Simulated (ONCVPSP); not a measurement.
# Pseudopotential generation for C: ONCV, PBEsol

Do these settings give a usable potential? It is generated, then checked for transferability, scattering, ghosts and hardness.

The numbers are computed with ONCVPSP 4.0.1.1 (patched build) (PBEsol, scalar-relativistic, spin-unpolarised reference atom).

### 1 Starting point

Typed settings, in words:

```
element                 : carbon (C, Z = 6)
type                    : optimised norm-conserving Vanderbilt (ONCV)
frozen core             : [He]
valence charge          : 4
reference configuration : 2s2 2p2
partial waves           : 2s: rc 0.95 bohr, ncon 5, nbas 8, qcut 6.3 1/bohr, 2 projectors, debl 1.7 Ha; 2p: rc 2.80 bohr, ncon 4, nbas 7, qcut 4.4 1/bohr, 1 projector; d scattering state at 0.07 Ha: rc 2.15 bohr, ncon 4, nbas 7, qcut 3.8 1/bohr, 2 projectors, debl 3.2 Ha
local potential         : polynomial inside 0.65 bohr (lpopt 5, dvloc0 0 Ha)
core correction         : not asked for
```

An earlier all-electron run gives the scale for the radii.

All-electron outer shells of the reference configuration (PBEsol, scalar-relativistic, ld1.x):

```json
{"shell": "1s", "level (eV)": "-272.04", "outermost node (bohr)": "–", "outermost maximum (bohr)": "0.18"}
{"shell": "2s", "level (eV)": "-13.65", "outermost node (bohr)": "0.38", "outermost maximum (bohr)": "1.22"}
{"shell": "2p", "level (eV)": "-5.23", "outermost node (bohr)": "–", "outermost maximum (bohr)": "1.20"}
```

### 2 The generation run

C.dat

```
# ATOM AND REFERENCE CONFIGURATION
# atsym  z   nc   nv     iexc    psfile
  C 6.00    1    2  -116133      upf
#
#   n    l    f
    1    0    2.00
    2    0    2.00
    2    1    2.00
#
# PSEUDOPOTENTIAL AND OPTIMIZATION
# lmax
    2
#
#   l,   rc,      ep,       ncon, nbas, qcut
    0    0.95    0.00    5    8    6.30
    1    2.80    0.00    4    7    4.40
    2    2.15    0.07    4    7    3.80
#
# LOCAL POTENTIAL
# lloc, lpopt,  rc(5),   dvloc0
    4    5    0.65    0.00
#
# VANDERBILT-KLEINMAN-BYLANDER PROJECTORs
# l, nproj, debl
    0    2    1.70
    1    1    2.40
    2    2    3.20
#
# MODEL CORE CHARGE
# icmod, fcfact, rcfact
    0    0.00    0.00
#
# LOG DERIVATIVE ANALYSIS
# epsh1, epsh2, depsh
   -2.00    5.00    0.02
#
# OUTPUT GRID
# rlmax, drl
    6.00    0.01
#
# TEST CONFIGURATIONS
# ncnf
    4
# nvcnf
#   n    l    f
    2
    2    0    2.00
    2    1    1.00
#
    2
    2    0    2.00
    2    1    0.00
#
    2
    2    0    1.00
    2    1    0.00
#
    2
    2    0    1.00
    2    1    3.00
#
```

On the command line:

```sh
oncvpsp.x < C.dat > C.out
```

The output, C.out (without the consistency checks and plot data):

```text
ONCVPSP  (Optimized Norm-Conservinng Vanderbilt PSeudopotential)
scalar-relativistic version 4.0.1.1, modified

#   n    l    f        energy (Ha)
    1    0    2.00    -9.9974744E+00
    2    0    2.00    -5.0156560E-01
    2    1    2.00    -1.9233060E-01

Reference configufation results
  iterations    25
  all-electron total energy (Ha)   -3.75933575D+01

Begin loop to  construct optimized pseudo wave functions
and semi-local pseudopoentials for all angular momenta

   Wellstate for l =  0  n =  3
     eigenvalue =   1.1984
     asymptotic potential =   1.6984
     half-point radius =  2.5911

Calculating optimized projector #   1

 for l=   0

    Fraction of norm inside rc  0.172540
    Optimizing pswf for qcut=   6.30 a_B^-1,  ecut=  19.87 Ha
    Residual kinetic energy error=  1.28D-03 Ha

    Energy error per electron        Cutoff
         Ha          eV             Ha
         0.01000     0.27211       12.08
         0.00100     0.02721       23.94
         0.00010     0.00272      157.72
         0.00001     0.00027      190.57

Calculating optimized projector #   2

 for l=   0

    Fraction of norm inside rc  0.100830
    Optimizing pswf for qcut=   6.30 a_B^-1,  ecut=  19.87 Ha
    Residual kinetic energy error=  8.04D-03 Ha

    Energy error per electron        Cutoff
         Ha          eV             Ha
         0.01000     0.27211       15.76
         0.00100     0.02721      108.18
         0.00010     0.00272      224.57
         0.00001     0.00027      258.48

Calculating optimized projector #   1

 for l=   1

    Fraction of norm inside rc  0.856770
    Optimizing pswf for qcut=   4.40 a_B^-1,  ecut=   9.70 Ha
    Residual kinetic energy error=  2.13D-05 Ha

    Energy error per electron        Cutoff
         Ha          eV             Ha
         0.01000     0.27211        5.74
         0.00100     0.02721        7.43
         0.00010     0.00272        8.90
         0.00001     0.00027       13.00

   Wellstate for l =  2  n =  3
     eigenvalue =   0.0700
     asymptotic potential =   0.5700
     half-point radius = 24.9477

   Wellstate for l =  2  n =  5
     eigenvalue =   3.2700
     asymptotic potential =   3.7700
     half-point radius =  3.6733

Calculating optimized projector #   1

 for l=   2

    Fraction of norm inside rc  0.001189
    Optimizing pswf for qcut=   3.81 a_B^-1,  ecut=   7.25 Ha
    Residual kinetic energy error=  1.31D-06 Ha

    Energy error per electron        Cutoff
         Ha          eV             Ha
         0.01000     0.27211        0.16
         0.00100     0.02721        0.47
         0.00010     0.00272        1.90
         0.00001     0.00027        4.57

Calculating optimized projector #   2

 for l=   2

    Fraction of norm inside rc  0.202350
    Optimizing pswf for qcut=   3.81 a_B^-1,  ecut=   7.25 Ha
    Residual kinetic energy error=  3.70D-02 Ha

    Energy error per electron        Cutoff
         Ha          eV             Ha
         0.01000     0.27211        9.53
         0.00100     0.02721       22.92
         0.00010     0.00272       45.04
         0.00001     0.00027       51.41

Construct Vanderbilt / Kleinmman-Bylander projectors

B matrix Hermiticity error, ll=   0
   1   2    6.5684E-05

  Orthonormal projector coefficients  2.5098E+02  6.7892E+00

B matrix Hermiticity error, ll=   2
   1   2   -2.3931E-06

  Orthonormal projector coefficients  4.3164E+01 -1.5646E+00

Pseudoatom total energy   -5.232923

Diagnostic tests using Vanderbilt-Kleinman-Bylander pseudopotentials
  1 or more projectors used as specified by nproj input data

   l    rcore       rmatch      e in        delta e   norm test  slope test

   0   0.9502639   0.9791160  -0.5015656  -0.0000018   1.0000267   1.0000149
   0   0.9502639   0.9791160   1.1984344   0.0000261   1.0001552   1.0001552

   1   2.8059425   2.8911369  -0.1923306  -0.0000003   0.9999989   1.0000009

   2   2.1565901   2.2220689   0.0700000   0.0000021   0.9999998   0.9999998
   2   2.1565901   2.2220689   3.2700000   0.0000275   0.9999862   0.9999862

 Testing for bound ghosts
   n   l    E NL Schr. Eq   E Basis Diag.   E Cutoff

   1   0       -0.501567       -0.394691    287.75

   2   1       -0.192331       -0.191567     19.66

 Testing for highly-localized positive-energy ghosts
       l    <radius>/rc     E Basis Diag.   E Cutoff

       0        0.854156        8.799985    287.75  WARNING - GHOST(+)

       0        0.529844       60.768737    287.75  WARNING - GHOST(+)

       0        0.375118      147.539964    287.75  WARNING - GHOST(+)

       0        0.516637      376.045058    287.75  WARNING - GHOST(+)

       1        0.924048        0.868589     19.66  WARNING - GHOST(+)

       2        0.531846       57.892229     54.71  WARNING - GHOST(+)

Test configuration 0

   n   l     f        eae           eps        diff
   1   0  2.0000   -9.99747441
   2   0  2.0000   -0.50156560   -0.50156743   -1.83D-06
   2   1  2.0000   -0.19233060   -0.19233089   -2.83D-07

    Total energies and differences
      AE_ref= -3.75933575D+01  AE_tst= -3.75933575D+01  dif=  0.00D+00
      PS_ref= -5.23292322D+00  PS_tst= -5.23292322D+00  dif= -8.88D-16
      PSP excitation error=  8.88D-16

Test configuration 1

   n   l     f        eae           eps        diff
   1   0  2.0000  -10.54785737
   2   0  2.0000   -0.94151944   -0.93540759    6.11D-03
   2   1  1.0000   -0.62131130   -0.60661306    1.47D-02

    Total energies and differences
      AE_ref= -3.75933575D+01  AE_tst= -3.71968820D+01  dif=  3.96D-01
      PS_ref= -5.23292322D+00  PS_tst= -4.84158558D+00  dif=  3.91D-01
      PSP excitation error=  5.14D-03

Test configuration 2

   n   l     f        eae           eps        diff
   1   0  2.0000  -11.28617539
   2   0  2.0000   -1.47651988   -1.44432586    3.22D-02

    Total energies and differences
      AE_ref= -3.75933575D+01  AE_tst= -3.63142155D+01  dif=  1.28D+00
      PS_ref= -5.23292322D+00  PS_tst= -3.99407514D+00  dif=  1.24D+00
      PSP excitation error=  4.03D-02

Test configuration 3

   n   l     f        eae           eps        diff
   1   0  2.0000  -12.14149460
   2   0  1.0000   -2.05186602   -2.00833846    4.35D-02

    Total energies and differences
      AE_ref= -3.75933575D+01  AE_tst= -3.45515773D+01  dif=  3.04D+00
      PS_ref= -5.23292322D+00  PS_tst= -2.26900152D+00  dif=  2.96D+00
      PSP excitation error=  7.79D-02

Test configuration 4

   n   l     f        eae           eps        diff
   1   0  2.0000  -10.03223772
   2   0  1.0000   -0.51835365   -0.52435042   -6.00D-03
   2   1  3.0000   -0.20829032   -0.21206494   -3.77D-03

    Total energies and differences
      AE_ref= -3.75933575D+01  AE_tst= -3.72836880D+01  dif=  3.10D-01
      PS_ref= -5.23292322D+00  PS_tst= -4.92211541D+00  dif=  3.11D-01
      PSP excitation error= -1.14D-03
```

It took 3.8 s on 1 thread of Neoverse-N1, shared host.

Partial waves on a coarse radial grid (AE all-electron, PS pseudo):

```csv
r (bohr),2p AE,2p PS,2s AE,2s PS
0.140,0.0828,0.0231,-0.3495,0.0751
0.280,0.2319,0.0891,-0.1909,0.1640
0.420,0.3771,0.1892,0.0854,0.2833
0.560,0.4965,0.3104,0.3447,0.4138
0.700,0.5868,0.4377,0.5473,0.5564
0.840,0.6495,0.5568,0.6877,0.6877
0.980,0.6874,0.6558,0.7721,0.7721
1.120,0.7050,0.7268,0.8115,0.8115
1.260,0.7067,0.7665,0.8171,0.8171
1.400,0.6965,0.7761,0.7986,0.7985
1.540,0.6776,0.7602,0.7637,0.7637
1.680,0.6528,0.7258,0.7187,0.7187
1.820,0.6240,0.6802,0.6680,0.6679
1.960,0.5927,0.6305,0.6147,0.6147
2.100,0.5601,0.5818,0.5612,0.5612
2.240,0.5271,0.5373,0.5091,0.5091
2.380,0.4942,0.4978,0.4594,0.4594
2.520,0.4621,0.4629,0.4127,0.4127
2.660,0.4310,0.4310,0.3693,0.3693
2.800,0.4011,0.4011,0.3295,0.3295
2.940,0.3727,0.3727,0.2931,0.2931
3.080,0.3457,0.3457,0.2602,0.2602
3.220,0.3203,0.3204,0.2305,0.2305
3.360,0.2965,0.2965,0.2039,0.2039
3.500,0.2743,0.2743,0.1800,0.1800
3.640,0.2535,0.2535,0.1588,0.1588
```

### 3 Transferability, from the output's test configurations

Excitation and ionisation energies from 2s2 2p2, with the error of the potential.

```tsv
valence configuration	charge	ΔE all-electron (eV)	error AE − PS (meV)
2s2 2p1	+1	10.789	+140
2s2 2p0	+2	34.807	+1097
2s1 2p0	+3	82.772	+2120
2s1 2p3	0	8.426	-31
```

### 4 Does it scatter like the atom?

Taken from the files of the generation run. The phase is arctan(r·R′/R) of the radial function R, unwrapped, with energies in Ha. A pole is an energy at which the radial function vanishes at the test radius. The pseudo phase is shifted by a multiple of π to meet the all-electron one at the reference energy. Levels narrower than the energy grid can be missing from the poles. The last column is the largest difference on the grid between −0.5 and +0.5 Ha.

```tsv
channel	radius (bohr)	reference (Ha)	poles AE	poles PS	window around the reference with phases within 0.05 rad (Ha)	largest difference near zero (rad)
s	0.96	-0.50	none	none	the whole range	0.000
p	2.84	-0.19	-0.05, 1.85	-0.05, 0.93, 2.97	below 0.2	0.095
d	2.18	0.07	2.23	2.24	below 4.0	0.000
```

Phases (rad) along the scan:

```
E (Ha)    p AE    p PS    d AE    d PS
 -1.98   1.350   1.349   1.304   1.304
 -1.62   1.319   1.318   1.275   1.275
 -1.26   1.270   1.269   1.236   1.236
 -0.90   1.177   1.178   1.180   1.181
 -0.54   0.882   0.888   1.093   1.093
 -0.18  -1.240  -1.240   0.937   0.937
  0.18  -1.885  -1.855   0.600   0.600
  0.54  -2.858  -2.577  -0.153  -0.152
  0.90  -4.242  -4.566  -0.906  -0.904
  1.26  -4.538  -7.327  -1.247  -1.245
  1.62  -4.658  -7.624  -1.412  -1.410
  1.98  -4.740  -7.728  -1.514  -1.512
  2.34  -4.827  -7.787  -1.593  -1.592
  2.70  -4.979  -7.828  -1.671  -1.670
  3.06  -5.666  -7.862  -1.770  -1.769
  3.42  -7.370  -7.893  -1.946  -1.946
  3.78  -7.653  -7.924  -2.464  -2.449
  4.14  -7.746  -7.961  -3.775  -3.721
  4.50  -7.798  -8.011  -4.304  -4.272
  4.86  -7.835  -8.093  -4.475  -4.450
```

### 5 Plane-wave cutoff and ghosts

Read off the output, the cutoffs (Ha) at which the residual kinetic energy of the hardest occupied pseudo-wave falls to 1 and 0.1 mHa per electron: 24 Ha and 158 Ha.


Cutoff (Ha) at which the first wave of each channel reaches a given error (Ha per electron):

```
  error      s     p    d
1.0e-02   12.1   5.7  0.2
3.2e-03   15.9   6.6  0.3
1.0e-03   23.9   7.4  0.5
3.2e-04  120.6   8.2  1.0
1.0e-04  157.7   8.9  1.9
3.2e-05  176.1   9.6  3.1
1.0e-05  190.6  13.0  4.6
```

### 6 Summary of results

| quantity | value |
| --- | --- |
| cutoffs for 1 and 0.1 mHa per electron, occupied waves | 24 Ha and 158 Ha |
| bound ghosts | none found |
| GHOST(+) flags | s at 239 eV, s at 1654 eV, s at 4015 eV, p at 24 eV (2 near or above the test basis's cutoff) |
| largest test error (AE − PS) | +2120 meV, for 2s1 2p0 |
| largest phase difference near zero energy, channels read | 0.095 rad |

What this shows: By total energies transferability is poor: the largest error is 2120 meV on 82.8 eV, for 2s1 2p0. That test lies far up in energy; among those under 40 eV, nearer to bonding, the largest error is 1097 meV. The tighter tolerance needs 158 Ha, and converged work needs a cutoff nearer that. At the looser tolerance the 2s wave is the slowest; 2p needs 7 Ha. The program's ghost test flags no bound state. Near zero energy the largest phase difference among the channels read is 0.09 rad, in the p channel. The pseudo curves have a pole with no partner nearby in the atom's: p at 0.93 Ha. At positive energy that is a spurious or a displaced resonance. The program also flags highly localised states, GHOST(+) (s, p). All of this concerns the isolated atom, not yet a solid.
